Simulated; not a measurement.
# YSi2Ru2: response properties

Method: DFT PBE, scalar-relativistic, plane waves, PAW.

## 1. Starting point

It takes space group I4/mmm (No. 139, tetragonal). The conventional cell has a = 4.156 Å, b = 4.156 Å, c = 9.537 Å, α = 90.00°, β = 90.00°, γ = 90.00°. Y (site symmetry 4/mmm) has 8 Ru at 3.16 Å and 10 Si at 3.17 to 3.58 Å as nearest neighbours. Si (site symmetry 4mm) has 1 Si at 2.38 Å and 4 Ru at 2.40 Å and 4 Y at 3.17 Å as nearest neighbours. Ru (site symmetry -4m2) is surrounded by 4 Si at 2.40 Å.

As a file:

```
Y Si Ru
1.0
    -2.07785    2.07785    4.76855
     2.07785   -2.07785    4.76855
     2.07785    2.07785   -4.76855
Y Si Ru
1 2 2
Direct
  0.00000 0.00000 0.00000
  0.37500 0.37500 0.00000
  0.62500 0.62500 0.00000
  0.75000 0.25000 0.50000
  0.25000 0.75000 0.50000
```

The structure comes from the Crystallography Open Database.

(A quick probe on a coarse mesh, which set the mesh and smearing, is not shown.)

## 3. Coarse relaxation

Input file input.yaml:

```yaml
crystal:
  lattice:
    - [-2.07785, 2.07785, 4.76855]
    - [2.07785, -2.07785, 4.76855]
    - [2.07785, 2.07785, -4.76855]
  atoms:
    - { symbol: "Y", position: [0.0, 0.0, 0.0] }
    - { symbol: Si, position: [0.375, 0.375, 0.0] }
    - { symbol: Si, position: [0.625, 0.625, 0.0] }
    - { symbol: Ru, position: [0.75, 0.25, 0.5] }
    - { symbol: Ru, position: [0.25, 0.75, 0.5] }
basis:
  ecutwfc: 240.0
kpoints:
  mp_grid: { grid: [6, 6, 6] }
hamiltonian:
  xc: pbe
scf:
  occupations: { method: gaussian, width: 0.1 }
output:
  forces: true
  stress: true
  eigenvalues: true
relax:
  adjacent_minimum: "off"
  f_tol: 0.05
  max_steps: 80
  cell: { stress_tol: 0.5 }
```

The run is started by

```
$ dft run input.yaml --threads 1 --pin off --max-ram 2560MiB --backend cpu --events-out ev --progress --plain --runs-dir out
```

**Question.** How long does this run take on 1 thread of Intel Xeon Platinum 8375C at 2.90GHz (Ice Lake), shared host, and how much memory does it need?

About 28 s, with a peak of 0.43 GiB.
